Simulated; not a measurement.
# YAl2N3: a trial structure relaxed, part 2 of 4

Where does this trial cell of YAl2N3 go when cell and atoms are let free?

DFT PBE, scalar-relativistic, plane waves, PAW. Earlier steps stand in the parts before.

### Step 3. Coarse relaxation

Edit input.yaml of step 2 so:

```diff
@@ -31 +31,6 @@
   eigenvalues: true
+relax:
+  adjacent_minimum: "off"
+  f_tol: 0.04
+  max_steps: 70
+  cell: { stress_tol: 0.4 }
```

Launch:

```sh
> dft run input.yaml --threads 1 --pin off --max-ram 2560MiB --backend cpu --events-out ev --progress --plain --runs-dir out
```

Log:

```text
Warning: RAYON_NUM_THREADS=1 ignored (pool sized by the plan → 1); use --threads N
Engine: dft, x86_64-unknown-linux-gnu
Pseudopotentials: kind: paw
Pseudopotential: Y, paw, valence charge 11, recommended cutoff 420 eV (normal), Y.paw
Pseudopotential: Al, paw, valence charge 3, recommended cutoff 420 eV (normal), Al.paw
Pseudopotential: N, paw, valence charge 5, recommended cutoff 420 eV (normal), N.paw
Functional definition: PBE
  parameter kappa = 0.804
  parameter beta = 0.06672455060314922
  exchange = pbe_x(kappa = kappa, mu = beta*pi^2/3)
  correlation = pbe_c(beta = beta)
Crystal: 12 atoms, lattice volume = 171.689 Å³
Basis set: ecut = 420 eV, 3361 PW (Γ), exchange–correlation on 48×48×240 points (8 copies of the dense FFT grid, shifted against one another)
Bands: 44, of which v1, the nominal top of the filled ones, is band 32 counted from 1 (31 counted from 0)
Symmetry: 12 space group operations
Space group: P63mc (ITA 186), of the structure as read, at distance tolerance 5.6e-5 Å
k-points: 7 of 36
Non-local potential: Y, projectors of the file, l = 0: 3, l = 1: 2, l = 2: 2, l = 3: 1
Non-local potential: Al, projectors of the file, l = 0: 2, l = 1: 2, l = 2: 1
Non-local potential: N, projectors of the file, l = 0: 2, l = 1: 2, l = 2: 1
PAW form: soft (Blöchl's): semilocal exchange-correlation on the pseudo side does not see the compensation charge
PAW one-centre angular grid: Y, 590 points (default); XC on 64 Gauss nodes
PAW one-centre angular grid: Al, 110 points (default); XC on 64 Gauss nodes
PAW one-centre angular grid: N, 110 points (default); XC on 64 Gauss nodes
Initial density: superposition of atomic densities (neutral atoms: chi_scale 0, normalization atom), corrected by the library's trained network
Initial wavefunctions: pseudopotential atomic-orbital guess
Functional: x = pbe(κ = 0.804, μ = 0.2195149727645171), c = pbe(β = 0.06672455060314922)
SCF iter   1: F=—  HF=-12162.968042 eV  |F-HF|=—  |Δ(HF+E_count)|=         —  Δρ=2.57e-3  dr2=1.04e-2  ethr=1.77e-3  ⟨swp⟩=6.4  Hψ=1337  notcnv=0  defer=1
preconditioner: auto → Resta (q_TF=auto, 2.315 Å⁻¹)  ε∞=3.9  [insulator: Δε(μ)=1.666 eV  Ē_g=12.992 eV  σ=0.100 eV  W_gap=1.00  n_scr=42 (ndim 8)  ℏωp=22.0 eV  f_vac=0.000  D(μ)=0.00/eV (n_scr^D=0)  ε∞_Penn≈3.9]
SCF iter   2: F=—  HF=-12162.968268 eV  |F-HF|=—  |Δ(HF+E_count)|=   2.26e-4  Δρ=1.18e-3  dr2=1.90e-3  ethr=1.63e-5  ⟨swp⟩=2.3  Hψ=567  notcnv=0  defer=2
SCF iter   3: F=—  HF=-12162.968774 eV  |F-HF|=—  |Δ(HF+E_count)|=   5.06e-4  Δρ=2.35e-4  dr2=1.16e-4  ethr=2.97e-6  ⟨swp⟩=2.1  Hψ=386  notcnv=0  defer=2
SCF iter   4: F=—  HF=-12162.968827 eV  |F-HF|=—  |Δ(HF+E_count)|=   5.25e-5  Δρ=5.30e-5  dr2=7.52e-6  ethr=1.81e-7  ⟨swp⟩=2.0  Hψ=375  notcnv=0  defer=2
SCF iter   5: F=—  HF=-12162.968757 eV  |F-HF|=—  |Δ(HF+E_count)|=   6.94e-5  Δρ=1.41e-5  dr2=4.17e-7  ethr=1.18e-8  ⟨swp⟩=2.0  Hψ=456  notcnv=0  defer=2
SCF iter   6: F=-12162.968758 eV  HF=-12162.968758 eV  |F-HF|=6.64e-9  |Δ(HF+E_count)|=   2.79e-7  Δρ=3.00e-6  dr2=1.63e-8  ethr=1.56e-10  ⟨swp⟩=9.3  Hψ=1381  notcnv=0
SCF 1 converged in 6 iterations: F = -12162.968758 eV  dr2 = 1.63e-8
relax step   1: F+E_penalty+E_count = -12162.96875765 eV  Δ(F+E_penalty+E_count) = +0.000e0 eV  max|allowed force component| = 3.551e0 eV/Å  Δτ_max = 0.0000 Å  P = -6.155 GPa  Ω = 171.689 Å³  (6 SCF iters, dr2 threshold 1.00e-7 eV, accepted)
Crystal: 12 atoms, lattice volume = 166.223 Å³
Basis set: ecut = 420 eV, 3247 PW (Γ), exchange–correlation on 48×48×240 points (8 copies of the dense FFT grid, shifted against one another)
Initial density: handed on by an earlier stage of this run
Initial wavefunctions: those handed on with the density
iter 1 solved again at ethr=1.49e-3 eV; its pass at ethr=3.10e-3 eV (dr2=9.51e-1 eV) is discarded
SCF iter   1: F=—  HF=-12165.323932 eV  |F-HF|=—  |Δ(HF+E_count)|=         —  Δρ=2.05e-2  dr2=9.63e-1  ethr=1.49e-3  ⟨swp⟩=1.1  Hψ=1690  notcnv=0
preconditioner: auto → Resta (q_TF=auto, 2.327 Å⁻¹)  ε∞=3.8  [insulator: Δε(μ)=2.070 eV  Ē_g=13.243 eV  σ=0.100 eV  W_gap=1.00  n_scr=42 (ndim 8)  ℏωp=22.3 eV  f_vac=0.000  D(μ)=0.00/eV (n_scr^D=0)  ε∞_Penn≈3.8]
SCF iter   2: F=—  HF=-12165.138347 eV  |F-HF|=—  |Δ(HF+E_count)|=   1.86e-1  Δρ=8.24e-3  dr2=1.24e-1  ethr=1.49e-3  ⟨swp⟩=2.1  Hψ=443  notcnv=0
SCF iter   3: F=—  HF=-12165.118050 eV  |F-HF|=—  |Δ(HF+E_count)|=   2.03e-2  Δρ=2.02e-3  dr2=7.36e-3  ethr=1.93e-4  ⟨swp⟩=2.0  Hψ=442  notcnv=0
SCF iter   4: F=—  HF=-12165.117875 eV  |F-HF|=—  |Δ(HF+E_count)|=   1.75e-4  Δρ=4.55e-4  dr2=6.79e-4  ethr=1.15e-5  ⟨swp⟩=2.4  Hψ=444  notcnv=0
SCF iter   5: F=—  HF=-12165.117623 eV  |F-HF|=—  |Δ(HF+E_count)|=   2.52e-4  Δρ=1.12e-4  dr2=2.34e-5  ethr=1.06e-6  ⟨swp⟩=2.0  Hψ=429  notcnv=0
SCF iter   6: F=—  HF=-12165.117630 eV  |F-HF|=—  |Δ(HF+E_count)|=   7.42e-6  Δρ=3.75e-5  dr2=2.43e-6  ethr=3.66e-8  ⟨swp⟩=2.0  Hψ=479  notcnv=0
SCF iter   7: F=-12165.117631 eV  HF=-12165.117631 eV  |F-HF|=5.48e-8  |Δ(HF+E_count)|=   8.24e-7  Δρ=1.15e-5  dr2=2.34e-7  ethr=1.87e-9  ⟨swp⟩=9.0  Hψ=1325  notcnv=0
SCF 2 converged in 7 iterations: F = -12165.117631 eV  dr2 = 2.34e-7
relax step   2: F+E_penalty+E_count = -12165.11763125 eV  Δ(F+E_penalty+E_count) = -2.149e0 eV  max|allowed force component| = 1.455e0 eV/Å  Δτ_max = 0.1993 Å  P = -7.020 GPa  Ω = 166.223 Å³  energy of the carried Pulay correction = +1.070e-2 eV  (7 SCF iters, dr2 threshold 1.20e-6 eV, accepted)
Crystal: 12 atoms, lattice volume = 153.366 Å³
Basis set: ecut = 420 eV, 3041 PW (Γ), exchange–correlation on 48×48×240 points (8 copies of the dense FFT grid, shifted against one another)
iter 1 solved again at ethr=1.39e-3 eV; its pass at ethr=3.10e-3 eV (dr2=8.89e-1 eV) is discarded
SCF iter   1: F=—  HF=-12165.829420 eV  |F-HF|=—  |Δ(HF+E_count)|=         —  Δρ=2.18e-2  dr2=8.93e-1  ethr=1.39e-3  ⟨swp⟩=1.3  Hψ=1517  notcnv=0
preconditioner: auto → Resta (q_TF=auto, 2.358 Å⁻¹)  ε∞=3.9  [insulator: Δε(μ)=2.346 eV  Ē_g=13.611 eV  σ=0.100 eV  W_gap=1.00  n_scr=42 (ndim 8)  ℏωp=23.2 eV  f_vac=0.000  D(μ)=0.00/eV (n_scr^D=0)  ε∞_Penn≈3.9]
SCF iter   2: F=—  HF=-12165.641977 eV  |F-HF|=—  |Δ(HF+E_count)|=   1.87e-1  Δρ=7.62e-3  dr2=1.03e-1  ethr=1.39e-3  ⟨swp⟩=3.0  Hψ=511  notcnv=0
SCF iter   3: F=—  HF=-12165.623001 eV  |F-HF|=—  |Δ(HF+E_count)|=   1.90e-2  Δρ=2.21e-3  dr2=8.11e-3  ethr=1.60e-4  ⟨swp⟩=2.7  Hψ=473  notcnv=0
SCF iter   4: F=—  HF=-12165.623152 eV  |F-HF|=—  |Δ(HF+E_count)|=   1.51e-4  Δρ=3.73e-4  dr2=3.28e-4  ethr=1.27e-5  ⟨swp⟩=2.3  Hψ=440  notcnv=0
SCF iter   5: F=—  HF=-12165.622983 eV  |F-HF|=—  |Δ(HF+E_count)|=   1.69e-4  Δρ=1.24e-4  dr2=2.58e-5  ethr=5.12e-7  ⟨swp⟩=2.0  Hψ=425  notcnv=0
SCF iter   6: F=—  HF=-12165.622988 eV  |F-HF|=—  |Δ(HF+E_count)|=   4.78e-6  Δρ=4.14e-5  dr2=2.50e-6  ethr=4.03e-8  ⟨swp⟩=2.0  Hψ=468  notcnv=0
SCF iter   7: F=-12165.622988 eV  HF=-12165.622988 eV  |F-HF|=2.47e-9  |Δ(HF+E_count)|=   4.18e-7  Δρ=7.94e-6  dr2=9.47e-8  ethr=1.87e-9  ⟨swp⟩=8.0  Hψ=1372  notcnv=0
SCF 3 converged in 7 iterations: F = -12165.622988 eV  dr2 = 9.47e-8
relax step   3: F+E_penalty+E_count = -12165.62298836 eV  Δ(F+E_penalty+E_count) = -5.054e-1 eV  max|allowed force component| = 1.167e0 eV/Å  Δτ_max = 0.1761 Å  P = +3.032 GPa  Ω = 153.366 Å³  energy of the carried Pulay correction = +3.728e-2 eV  (7 SCF iters, dr2 threshold 1.20e-6 eV, accepted)
Crystal: 12 atoms, lattice volume = 156.523 Å³
Basis set: ecut = 420 eV, 3103 PW (Γ), exchange–correlation on 48×48×240 points (8 copies of the dense FFT grid, shifted against one another)
iter 1 solved again at ethr=1.13e-4 eV; its pass at ethr=3.10e-3 eV (dr2=7.23e-2 eV) is discarded
SCF iter   1: F=—  HF=-12165.713658 eV  |F-HF|=—  |Δ(HF+E_count)|=         —  Δρ=7.34e-3  dr2=7.45e-2  ethr=1.13e-4  ⟨swp⟩=1.4  Hψ=1425  notcnv=0
preconditioner: auto → Resta (q_TF=auto, 2.350 Å⁻¹)  ε∞=3.9  [insulator: Δε(μ)=2.513 eV  Ē_g=13.444 eV  σ=0.100 eV  W_gap=1.00  n_scr=42 (ndim 8)  ℏωp=23.0 eV  f_vac=0.000  D(μ)=0.00/eV (n_scr^D=0)  ε∞_Penn≈3.9]
SCF iter   2: F=—  HF=-12165.696807 eV  |F-HF|=—  |Δ(HF+E_count)|=   1.69e-2  Δρ=3.04e-3  dr2=1.20e-2  ethr=1.13e-4  ⟨swp⟩=2.3  Hψ=440  notcnv=0
SCF iter   3: F=—  HF=-12165.694374 eV  |F-HF|=—  |Δ(HF+E_count)|=   2.43e-3  Δρ=6.73e-4  dr2=6.30e-4  ethr=1.88e-5  ⟨swp⟩=2.4  Hψ=503  notcnv=0
SCF iter   4: F=—  HF=-12165.694706 eV  |F-HF|=—  |Δ(HF+E_count)|=   3.32e-4  Δρ=1.39e-4  dr2=3.93e-5  ethr=9.85e-7  ⟨swp⟩=2.3  Hψ=487  notcnv=0
SCF iter   5: F=—  HF=-12165.694720 eV  |F-HF|=—  |Δ(HF+E_count)|=   1.36e-5  Δρ=3.72e-5  dr2=2.43e-6  ethr=6.14e-8  ⟨swp⟩=2.0  Hψ=421  notcnv=0
SCF iter   6: F=-12165.694720 eV  HF=-12165.694720 eV  |F-HF|=1.28e-7  |Δ(HF+E_count)|=   8.26e-7  Δρ=1.38e-5  dr2=3.08e-7  ethr=1.87e-9  ⟨swp⟩=7.6  Hψ=1340  notcnv=0
SCF 4 converged in 6 iterations: F = -12165.694720 eV  dr2 = 3.08e-7
relax step   4: F+E_penalty+E_count = -12165.69472029 eV  Δ(F+E_penalty+E_count) = -7.173e-2 eV  max|allowed force component| = 6.561e-1 eV/Å  Δτ_max = 0.0633 Å  P = +0.835 GPa  Ω = 156.523 Å³  energy of the carried Pulay correction = +3.056e-2 eV  (6 SCF iters, dr2 threshold 1.20e-6 eV, accepted)
Crystal: 12 atoms, lattice volume = 156.653 Å³
iter 1 solved again at ethr=5.12e-5 eV; its pass at ethr=3.10e-3 eV (dr2=3.27e-2 eV) is discarded
SCF iter   1: F=—  HF=-12165.728080 eV  |F-HF|=—  |Δ(HF+E_count)|=         —  Δρ=4.14e-3  dr2=3.19e-2  ethr=5.12e-5  ⟨swp⟩=1.6  Hψ=1193  notcnv=0
preconditioner: auto → Resta (q_TF=auto, 2.350 Å⁻¹)  ε∞=3.9  [insulator: Δε(μ)=2.191 eV  Ē_g=13.418 eV  σ=0.100 eV  W_gap=1.00  n_scr=42 (ndim 8)  ℏωp=23.0 eV  f_vac=0.000  D(μ)=0.00/eV (n_scr^D=0)  ε∞_Penn≈3.9]
SCF iter   2: F=—  HF=-12165.722261 eV  |F-HF|=—  |Δ(HF+E_count)|=   5.82e-3  Δρ=1.57e-3  dr2=3.61e-3  ethr=4.99e-5  ⟨swp⟩=2.0  Hψ=347  notcnv=0
SCF iter   3: F=—  HF=-12165.721591 eV  |F-HF|=—  |Δ(HF+E_count)|=   6.70e-4  Δρ=3.60e-4  dr2=1.58e-4  ethr=5.63e-6  ⟨swp⟩=2.6  Hψ=461  notcnv=0
SCF iter   4: F=—  HF=-12165.721767 eV  |F-HF|=—  |Δ(HF+E_count)|=   1.76e-4  Δρ=6.37e-5  dr2=9.21e-6  ethr=2.47e-7  ⟨swp⟩=2.4  Hψ=457  notcnv=0
iter 5 did not close the SCF: its close was put off for the readings that it lacked (scf_convergence_deferred on its scf_iter line)
SCF iter   5: F=-12165.721766 eV  HF=-12165.721767 eV  |F-HF|=3.65e-7  |Δ(HF+E_count)|=   1.25e-7  Δρ=1.82e-5  dr2=9.38e-7  ethr=1.44e-8  ⟨swp⟩=2.0  Hψ=432  notcnv=0
SCF iter   6: F=-12165.721767 eV  HF=-12165.721767 eV  |F-HF|=1.83e-8  |Δ(HF+E_count)|=   9.09e-8  Δρ=5.34e-6  dr2=5.35e-8  ethr=1.47e-9  ⟨swp⟩=4.1  Hψ=1248  notcnv=0
SCF 5 converged in 6 iterations: F = -12165.721767 eV  dr2 = 5.35e-8
relax step   5: F+E_penalty+E_count = -12165.72176678 eV  Δ(F+E_penalty+E_count) = -2.705e-2 eV  max|allowed force component| = 1.026e-1 eV/Å  Δτ_max = 0.0282 Å  P = +0.053 GPa  Ω = 156.653 Å³  energy of the carried Pulay correction = +3.028e-2 eV  (6 SCF iters, dr2 threshold 1.20e-6 eV, accepted)
Crystal: 12 atoms, lattice volume = 156.777 Å³
iter 1 solved again at ethr=2.47e-6 eV; its pass at ethr=3.10e-3 eV (dr2=1.58e-3 eV) is discarded
SCF iter   1: F=—  HF=-12165.722731 eV  |F-HF|=—  |Δ(HF+E_count)|=         —  Δρ=7.01e-4  dr2=1.65e-3  ethr=2.47e-6  ⟨swp⟩=3.0  Hψ=1301  notcnv=0
preconditioner: auto → Resta (q_TF=auto, 2.350 Å⁻¹)  ε∞=3.9  [insulator: Δε(μ)=2.273 eV  Ē_g=13.431 eV  σ=0.100 eV  W_gap=1.00  n_scr=42 (ndim 8)  ℏωp=23.0 eV  f_vac=0.000  D(μ)=0.00/eV (n_scr^D=0)  ε∞_Penn≈3.9]
SCF iter   2: F=—  HF=-12165.722420 eV  |F-HF|=—  |Δ(HF+E_count)|=   3.11e-4  Δρ=2.88e-4  dr2=2.41e-4  ethr=2.47e-6  ⟨swp⟩=2.1  Hψ=371  notcnv=0
SCF iter   3: F=—  HF=-12165.722525 eV  |F-HF|=—  |Δ(HF+E_count)|=   1.05e-4  Δρ=7.27e-5  dr2=1.72e-5  ethr=3.77e-7  ⟨swp⟩=2.1  Hψ=402  notcnv=0
SCF iter   4: F=—  HF=-12165.722521 eV  |F-HF|=—  |Δ(HF+E_count)|=   3.32e-6  Δρ=2.26e-5  dr2=1.72e-6  ethr=2.69e-8  ⟨swp⟩=2.1  Hψ=432  notcnv=0
iter 5 did not close the SCF: its close was put off for the readings that it lacked (scf_convergence_deferred on its scf_iter line)
SCF iter   5: F=-12165.722521 eV  HF=-12165.722521 eV  |F-HF|=5.62e-9  |Δ(HF+E_count)|=   2.61e-7  Δρ=3.98e-6  dr2=3.65e-8  ethr=2.69e-9  ⟨swp⟩=2.0  Hψ=434  notcnv=0
SCF iter   6: F=-12165.722521 eV  HF=-12165.722521 eV  |F-HF|=8.59e-10  |Δ(HF+E_count)|=   9.63e-9  Δρ=1.16e-6  dr2=2.11e-9  ethr=5.70e-11  ⟨swp⟩=3.4  Hψ=1030  notcnv=0
SCF 6 converged in 6 iterations: F = -12165.722521 eV  dr2 = 2.11e-9
relax step   6: F+E_penalty+E_count = -12165.72252097 eV  Δ(F+E_penalty+E_count) = -7.542e-4 eV  max|allowed force component| = 1.169e-2 eV/Å  Δτ_max = 0.0062 Å  P = -0.014 GPa  Ω = 156.777 Å³  energy of the carried Pulay correction = +3.002e-2 eV  (6 SCF iters, dr2 threshold 6.58e-7 eV, accepted)
Initial wavefunctions: pseudopotential atomic-orbital guess (no wavefunctions were taken with the density)
iter 1 solved again at ethr=2.26e-7 eV; its pass at ethr=3.10e-3 eV (dr2=1.45e-4 eV) is discarded
SCF iter   1: F=—  HF=-12165.702167 eV  |F-HF|=—  |Δ(HF+E_count)|=         —  Δρ=3.29e-4  dr2=2.39e-5  ethr=2.26e-7  ⟨swp⟩=3.1  Hψ=2061  notcnv=0
preconditioner: auto → Resta (q_TF=auto, 2.350 Å⁻¹)  ε∞=3.9  [insulator: Δε(μ)=2.270 eV  Ē_g=13.428 eV  σ=0.100 eV  W_gap=1.00  n_scr=42 (ndim 8)  ℏωp=23.0 eV  f_vac=0.000  D(μ)=0.00/eV (n_scr^D=0)  ε∞_Penn≈3.9]
SCF iter   2: F=—  HF=-12165.702337 eV  |F-HF|=—  |Δ(HF+E_count)|=   1.70e-4  Δρ=1.64e-4  dr2=4.61e-6  ethr=3.74e-8  ⟨swp⟩=2.0  Hψ=471  notcnv=0
SCF iter   3: F=—  HF=-12165.702265 eV  |F-HF|=—  |Δ(HF+E_count)|=   7.13e-5  Δρ=2.70e-5  dr2=1.31e-7  ethr=7.20e-9  ⟨swp⟩=2.0  Hψ=476  notcnv=0
iter 4 did not close the SCF: its close was put off for the readings that it lacked (scf_convergence_deferred on its scf_iter line)
SCF iter   4: F=-12165.702266 eV  HF=-12165.702266 eV  |F-HF|=1.89e-9  |Δ(HF+E_count)|=   7.53e-7  Δρ=1.59e-6  dr2=1.19e-9  ethr=2.05e-10  ⟨swp⟩=2.0  Hψ=476  notcnv=0
iter 5 did not close the SCF: its close was put off for the readings that it lacked (scf_convergence_deferred on its scf_iter line)
SCF iter   5: F=-12165.702266 eV  HF=-12165.702266 eV  |F-HF|=1.09e-11  |Δ(HF+E_count)|=   2.18e-9  Δρ=3.58e-7  dr2=1.33e-10  ethr=1.87e-12  ⟨swp⟩=2.0  Hψ=476  notcnv=0
SCF iter   6: F=-12165.702266 eV  HF=-12165.702266 eV  |F-HF|=0.00e0  |Δ(HF+E_count)|=  6.55e-11  Δρ=5.86e-8  dr2=6.35e-12  ethr=1.00e-12  ⟨swp⟩=3.0  Hψ=805  notcnv=0
SCF 7 converged in 6 iterations: F = -12165.702266 eV  dr2 = 6.35e-12
relax step   7: F+E_penalty+E_count = -12165.70226625 eV  Δ(F+E_penalty+E_count) = +2.025e-2 eV  max|allowed force component| = 1.169e-2 eV/Å  Δτ_max = 0.0000 Å  P = -0.223 GPa  Ω = 156.777 Å³  stress off target by 2.50e-1 GPa  SCF on the basis re-selected at this cell (its energy is not comparable with the rows above)  (6 SCF iters)
basis re-selected at this cell: Δ(F+E_penalty+E_count) = +2.025e-2 eV, ΔP = -0.209 GPa vs the last step (what re-selecting the basis moved, of the pressure what is left beyond the Pulay correction that the steps carried, after the strain that the cell walked since its last selection, with what the two solves' SCF thresholds leave and, on support functions, any second-order correction that the steps lacked; it is no measure of the basis error at this ecutwfc). This SCF's stress stands 2.50e-1 GPa from its target on what of the cell is left free (relax.cell.stress_tol is 4.00e-1 GPa) and its largest allowed force component is 1.17e-2 eV/Å (relax.f_tol is 4.00e-2 eV/Å): within both
SCF converged after 6 iterations
Free energy (F): -12165.702266 eV
Harris-Foulkes:  -12165.702266 eV  (|F-HF|=0.00e0)
Internal energy: -12165.702266 eV  (E = F + TS)
E sigma→0 (E₀):  -12165.702266 eV
Fermi energy:    9.017804 eV
--- Per-component energies (eV) ---
  E_band       = -126.274818
  E_kinetic    = 1507.967844
  E_local      = -2902.420357  (includes V_loc(G=0)·N_el)
  E_nonlocal   = 411.245551
  E_hartree    = 1039.020293
  E_xc         = -876.063068
  E_vxc        = -985.426810  (∫ρ·V_xc dr)
  E_paw        = -8283.623312  (= ΣΔE_a)
  E_vpaw       = -235.682254  (= ΣTr[D̂ρ^β])
  E_aug_tail   = 0.000574  (compensation charges beyond the density's cutoff)
  E_ewald      = -3061.829792
  E_smearing   = -0.000000  (= −TS)
  E_closure    = 0.000000  (closes the sum)
  Σ components = -12165.702266   (vs F -12165.702266, Δ=0.00e0)
--- Forces (eV/Å), atoms counted from 1 ---
  atom   1  Y      0.00000000     0.00000000     0.01169218
  atom   2  Y     -0.00000000     0.00000000     0.01169218
  atom   3  Al     0.00000000     0.00000000    -0.00997601
  atom   4  Al     0.00000000     0.00000000    -0.00274657
  atom   5  Al    -0.00000000    -0.00000000    -0.00274657
  atom   6  Al    -0.00000000     0.00000000    -0.00997601
  atom   7  N     -0.00000000    -0.00000000     0.00389465
  atom   8  N      0.00000000     0.00000000    -0.00798539
  atom   9  N      0.00000000     0.00000000     0.00512666
  atom  10  N     -0.00000000    -0.00000000     0.00512666
  atom  11  N      0.00000000     0.00000000     0.00389465
  atom  12  N      0.00000000    -0.00000000    -0.00798539
  max |Σ_I F_I| component: 1.11e-5 eV/Å
--- Stress (GPa, compression-positive) ---
       -0.250329       0.000000       0.000000
        0.000000      -0.250329       0.000000
        0.000000       0.000000      -0.169318
  P = ⅓ Tr σ = -0.2233 GPa (-2.233 kbar)
--- Band table (eV; the first three rows and the last of 7) ---
  k-point 0: bands = ["-32.1012", "-32.1012", "-12.5082", "-12.5071", "-11.8859", "-11.8859", "-11.8859", "-11.8859", "-6.3610", "-6.2199", "-5.3064", "-4.9780", "-4.0657", "-3.8694", "3.2744", "3.3112", "5.0064", "5.1342", "6.2993", "6.2993", "6.3328", "6.3328", "6.7922", "6.7922", "6.8505", "6.8606", "6.8606", "7.2491", "7.2491", "7.2815", "7.2815", "7.2997", "10.1496", "10.9690", "11.8943", "12.7979", "13.6381", "13.6381", "13.6402", "13.6422", "13.6422", "13.7885", "15.7742", "15.8465"]
  k-point 1: bands = ["-32.0676", "-32.0676", "-12.4970", "-12.4963", "-12.1871", "-12.1869", "-11.9518", "-11.9518", "-6.0907", "-5.9728", "-5.0729", "-4.8132", "-3.8825", "-3.7405", "3.5004", "3.6190", "4.7161", "4.9099", "5.3420", "5.6843", "6.0277", "6.1530", "6.2645", "6.4025", "6.4282", "6.5730", "6.6073", "6.8347", "7.1235", "7.2468", "7.4315", "7.4627", "11.3170", "11.4231", "12.3583", "12.5312", "12.9399", "13.2726", "13.5920", "13.6202", "14.2411", "14.7170", "14.9581", "15.2511"]
  k-point 2: bands = ["-31.9995", "-31.9995", "-12.9382", "-12.9382", "-12.2423", "-12.2419", "-12.0801", "-12.0801", "-5.4390", "-5.3639", "-4.6146", "-4.4771", "-3.6780", "-3.6248", "3.2436", "3.3551", "3.7157", "3.8213", "4.5963", "4.7042", "5.6309", "5.8806", "5.9366", "6.0039", "6.4140", "6.4736", "6.8009", "6.8123", "7.1705", "7.3727", "7.3838", "7.5187", "11.1097", "11.1787", "11.6999", "11.9513", "13.2122", "13.5675", "14.0033", "14.2029", "14.2477", "14.2983", "15.3190", "15.6168"]
  k-point 6: bands = ["-31.9477", "-31.9477", "-13.0125", "-13.0125", "-12.5881", "-12.5881", "-12.1454", "-12.1454", "-4.7336", "-4.7336", "-4.3124", "-4.3124", "-3.5471", "-3.5471", "3.5526", "3.5526", "3.5779", "3.5779", "3.6387", "3.7616", "4.6699", "5.0134", "5.7720", "5.7720", "5.9877", "5.9877", "6.2612", "6.5609", "7.2193", "7.2193", "7.8799", "7.8799", "10.7428", "10.7980", "11.7026", "11.7026", "13.9261", "14.1271", "14.4226", "14.4226", "15.1077", "15.1712", "15.4310", "15.5943"]
--- Relaxed structure (6 steps of the walk, 6 accepted, 1 SCFs on fresh bases) ---
  F+E_penalty+E_count = -12165.70226625 eV   max|allowed force component| = 1.169e-2 eV/Å   (the final SCF, on the basis selected at the relaxed cell)
  cell:  # Å, volume = 156.7774 Å³
    - [3.339422809501616, -2.7889176102039764e-9, -1.696833920203419e-34]
    - [-1.6697114023355346, 2.8920249884000606, 3.2687720064381204e-34]
    - [-1.485347092029144e-33, -4.192511953308069e-33, 16.233414708135808]
  atoms:
    - { symbol: Y, position: [0.3333333333333333, 0.6666666666666665, 0.3322247153355005] }
    - { symbol: Y, position: [0.6666666666666665, 0.3333333333333333, 0.8322247153355006] }
    - { symbol: Al, position: [0.3333333333333333, 0.6666666666666665, 0.01157278588395056] }
    - { symbol: Al, position: [0.3333333333333333, 0.6666666666666665, 0.6592493334164067] }
    - { symbol: Al, position: [0.6666666666666665, 0.3333333333333333, 0.15924933341640676] }
    - { symbol: Al, position: [0.6666666666666665, 0.3333333333333333, 0.5115727858839506] }
    - { symbol: N, position: [0.3333333333333333, 0.6666666666666665, 0.12867787178782603] }
    - { symbol: N, position: [0.3333333333333333, 0.6666666666666665, 0.4777314970852284] }
    - { symbol: N, position: [0.3333333333333333, 0.6666666666666665, 0.7755437864910872] }
    - { symbol: N, position: [0.6666666666666665, 0.3333333333333333, 0.27554378649108735] }
    - { symbol: N, position: [0.6666666666666665, 0.3333333333333333, 0.6286778717878257] }
    - { symbol: N, position: [0.6666666666666665, 0.3333333333333333, 0.9777314970852281] }
```

Wall time 35 s (1 thread of AMD EPYC 7R43 (Zen 3), shared host); peak memory 0.46 GiB.

Relaxation path:

```
step  energy from step 1 (eV/cell)  largest force component (eV/Å)  pressure (GPa)  volume (Å³)
   1                        0.0000                          3.5511           -6.16       171.69
   2                       -2.1489                          1.4555           -7.02       166.22
   3                       -2.6542                          1.1670            3.03       153.37
   4                       -2.7260                          0.6561            0.83       156.52
   5                       -2.7530                          0.1026            0.05       156.65
   6                       -2.7538                          0.0117           -0.01       156.78
   7                       -2.7335                          0.0117           -0.22       156.78
```

Step 1 is the start. Step 7 repeats the geometry before it on a plane-wave basis chosen anew for that cell, so its energy need not be comparable with the rows above.

|  | before | after | change |
| --- | --- | --- | --- |
| a (Å) | 3.457 | 3.339 | -3.4 % |
| b (Å) | 3.457 | 3.339 | -3.4 % |
| c (Å) | 16.593 | 16.233 | -2.2 % |
| volume (Å³/atom) | 14.31 | 13.06 | -8.7 % |
| shortest distance (Å) | 2.095 | 1.888 | -9.9 % |
| space group (0.01 Å) | P6_3mc | P6_3mc | same |

The run keeps the 12 symmetry operations of the start, so it could not have lowered the symmetry.

[end of part 2 of 4]
